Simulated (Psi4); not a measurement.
**CHBFO+ (SMILES [O+]#CBF) at PBE/def2-SVPD**

What is the vertical singlet–triplet gap of CHBFO+ at PBE/def2-SVPD? 

The calculation is run with Psi4 1.11.

2 further runs of the same task are left out: 2 set aside as unsound or not needed.

## (1) The system as given

CHBFO+ has 5 atoms, charge +1, and is taken as a singlet. As SMILES, `[O+]#CBF`. Geometry: relaxed at GFN2-xTB.

Bond lengths: O1–C2 1.103 Å, C2–B3 1.597 Å, B3–F4 1.267 Å, B3–H5 1.177 Å. Angles: O1–C2–B3 170.6°, C2–B3–F4 119.5°, C2–B3–H5 115.9°, F4–B3–H5 124.6°.

## (2) The energy at PBE/def2-SVPD

input.json reads:

```json
{
  "schema_name": "qcschema_input",
  "schema_version": 1,
  "molecule": {
    "schema_name": "qcschema_molecule",
    "schema_version": 2,
    "symbols": ["O", "C", "B", "F", "H"],
    "geometry": [0.93346801, -2.3018376, 3.00160318, 0.27731731, -1.17193255, 1.37821506, -0.2511635, 0.71924866, -0.91317236, -2.2949023, 0.53137209, -2.14765484, 1.33526158, 2.2231305, -1.31897214],
    "molecular_charge": 1,
    "molecular_multiplicity": 1,
    "fix_symmetry": "c1",
    "fix_com": true,
    "fix_orientation": true
  },
  "driver": "energy",
  "model": {
    "method": "pbe",
    "basis": "def2-SVPD"
  },
  "keywords": {
    "reference": "rks",
    "puream": true,
    "e_convergence": 1e-09,
    "d_convergence": 1e-08,
    "scf_type": "pk",
    "dft_radial_points": 99,
    "dft_spherical_points": 590,
    "scf_properties": ["MAYER_INDICES", "LOWDIN_CHARGES", "QUADRUPOLE"]
  }
}
```

Command:

```console
$ psi4 --qcschema input.json -n 1 --memory 1600MB
```

stdout:

```text
[...]
                   'protocols': {'error_correction': {'default_policy': True, 'policies': None},
                                 'native_files': 'none',
[...]
  Running in c1 symmetry.
[...]
  Nuclear repulsion =   88.964123079864905
[...]
  Multiplicity = 1
[...]
  Nalpha       = 14
  Nbeta        = 14
[...]
    Number of basis functions: 94
[...]
   @RKS iter   1:  -237.81843329825372   -1.55400e-02   4.67504e-03 DIIS/ADIIS
[...]
   @RKS iter  11:  -237.88983492032213   -1.13687e-13   2.47899e-09 DIIS
[...]
    Orbital Energies [Eh]
    ---------------------
    Doubly Occupied:
       1A    -24.565933     2A    -19.196349     3A    -10.350589
       4A     -6.891122     5A     -1.393899     6A     -1.391521
       7A     -0.873963     8A     -0.780165     9A     -0.755753
      10A     -0.752765    11A     -0.744416    12A     -0.690384
      13A     -0.686839    14A     -0.586180
[...]
  @RKS Final Energy:  -237.88983492032213
   => Energetics <=
    Nuclear Repulsion Energy =             88.9641230798649048
    One-Electron Energy =                -494.2112456932920850
    Two-Electron Energy =                 195.5885489319423414
    DFT Exchange-Correlation Energy =     -28.2312612388373054
    Empirical Dispersion Energy =           0.0000000000000000
    VV10 Nonlocal Energy =                  0.0000000000000000
    Total Energy =                       -237.8898349203221301
[...]
 Multipole Moments:
 ------------------------------------------------------------------------------------
     Multipole            Electronic (a.u.)      Nuclear  (a.u.)        Total (a.u.)
 ------------------------------------------------------------------------------------
 L = 1.  Multiply by 2.5417464519 to convert [e a0] to [Debye]
 Dipole X            :         11.6670104          -11.4430287            0.2239818
 Dipole Y            :         14.4031002          -14.8445735           -0.4414733
 Dipole Z            :         -6.4707647            7.0683883            0.5976236
 Magnitude           :                                                    0.7760286
 L = 2.  Multiply by 1.3450342976 to convert [e a0^2] to [Debye ang]
 Quadrupole XX       :        -70.5395268           56.9298577          -13.6096691
 Quadrupole XY       :         27.6018758          -28.0493248           -0.4474490
[...]
```

The result, in JSON:

```text
{
 "driver": "energy",
 "model": {
  "method": "pbe",
  "basis": "def2-SVPD"
 },
 "success": true,
 "return_result": -237.88983492032213,
 "properties": {
  "calcinfo_nbasis": 94,
  "calcinfo_nmo": 94,
  "calcinfo_nalpha": 14,
  "calcinfo_nbeta": 14,
  "calcinfo_natom": 5,
  "nuclear_repulsion_energy": 88.9641230798649,
  "return_energy": -237.88983492032213,
  "scf_one_electron_energy": -494.2112456932921,
  "scf_two_electron_energy": 195.58854893194234,
  "scf_xc_energy": -28.231261238837305,
  "scf_dipole_moment": [0.22398176619632437, -0.4414732858675219, 0.5976235646014985],
  "scf_total_energy": -237.88983492032213,
  "scf_iterations": 11
 }
}
```

Wall time 30 s (1 thread of Intel Xeon Platinum 8488C (Sapphire Rapids), shared host); peak memory 0.7 GiB.

## (3) The triplet, same level

calc.dat reads:

```
memory 1600 mb

molecule mol {
  1 3
  O      0.93346801    -2.30183760     3.00160318
  C      0.27731731    -1.17193255     1.37821506
  B     -0.25116350     0.71924866    -0.91317236
  F     -2.29490230     0.53137209    -2.14765484
  H      1.33526158     2.22313050    -1.31897214
  units au
  symmetry c1
}

set globals {
  basis def2-SVPD
  reference uks
  puream true
  e_convergence 1e-09
  d_convergence 1e-08
  scf_type pk
  dft_radial_points 99
  dft_spherical_points 590
  maxiter 200
}

e_tot, wfn = energy('pbe', return_wfn=True)
oeprop(wfn, 'QUADRUPOLE', 'WIBERG_LOWDIN_INDICES', 'MULLIKEN_CHARGES')
```

Command:

```console
$ psi4 -n 1 calc.dat calc.out
```

calc.out, cut to the lines that bear on the results:

```text
[...]
  Running in c1 symmetry.
[...]
  Nuclear repulsion =   88.964123079864905
[...]
  Multiplicity = 3
[...]
  Nalpha       = 15
  Nbeta        = 13
[...]
    Number of basis functions: 94
[...]
   @UKS iter   1:  -237.63223265442485    1.70660e-01   4.80566e-03 ADIIS/DIIS
[...]
   @UKS iter  15:  -237.72333248286958   -1.30740e-12   8.81439e-09 DIIS
[...]
   @S^2 Observed:                2.002491360E+00
[...]
  @UKS Final Energy:  -237.72333248286958
   => Energetics <=
    Nuclear Repulsion Energy =             88.9641230798649048
    One-Electron Energy =                -494.0873648749212066
    Two-Electron Energy =                 195.5907098333197496
    DFT Exchange-Correlation Energy =     -28.1908005211330490
    Empirical Dispersion Energy =           0.0000000000000000
    VV10 Nonlocal Energy =                  0.0000000000000000
    Total Energy =                       -237.7233324828695800
[...]
 Multipole Moments:
 ------------------------------------------------------------------------------------
     Multipole            Electronic (a.u.)      Nuclear  (a.u.)        Total (a.u.)
 ------------------------------------------------------------------------------------
 L = 1.  Multiply by 2.5417464519 to convert [e a0] to [Debye]
 Dipole X            :         -1.1041064            1.7080377            0.6039313
 Dipole Y            :          0.6507787            0.2065680            0.8573468
 Dipole Z            :         -1.4430550            0.9921121           -0.4509428
 Magnitude           :                                                    1.1415454
 L = 2.  Multiply by 1.3450342976 to convert [e a0^2] to [Debye ang]
 Quadrupole XX       :        -64.9033894           52.5151848          -12.3882046
 Quadrupole XY       :         35.2331198          -33.8946370            1.3384828
[...]
  Mulliken Charges: (a.u.)
   Center  Symbol    Alpha    Beta     Spin     Total
       1     O     4.11475  3.94673  0.16802 -0.06148
       2     C     2.97350  2.49548  0.47802  0.53102
       3     B     2.83386  2.13994  0.69392  0.02620
       4     F     4.64726  4.30313  0.34413  0.04961
       5     H     0.43063  0.11472  0.31591  0.45465
   Total alpha = 15.00000, Total beta = 13.00000, Total charge =  1.00000
  Wiberg Bond Indices using Orthogonal Lowdin Orbitals:
  Total Bond Index:
[...]
```

It took 51 s on 1 thread of Intel Xeon Platinum 8488C (Sapphire Rapids), shared host; peak memory 0.71 GiB.

## (4) What came out

Level: PBE/def2-SVPD.

| quantity | value |
| --- | --- |
| singlet: total energy | -237.88983 Eh |
| singlet: HOMO energy | -15.95 eV |
| singlet: LUMO energy | -11.87 eV |
| singlet: HOMO–LUMO gap | 4.08 eV |
| triplet: total energy | -237.72333 Eh |
| triplet: HOMO energy (highest over α and β) | -11.96 eV |
| triplet: ⟨S²⟩ | 2.002 |
| vertical energy of the triplet above the singlet | 4.531 eV |

What this shows: At this shape the triplet lies 4.53 eV (104 kcal/mol) above the singlet.
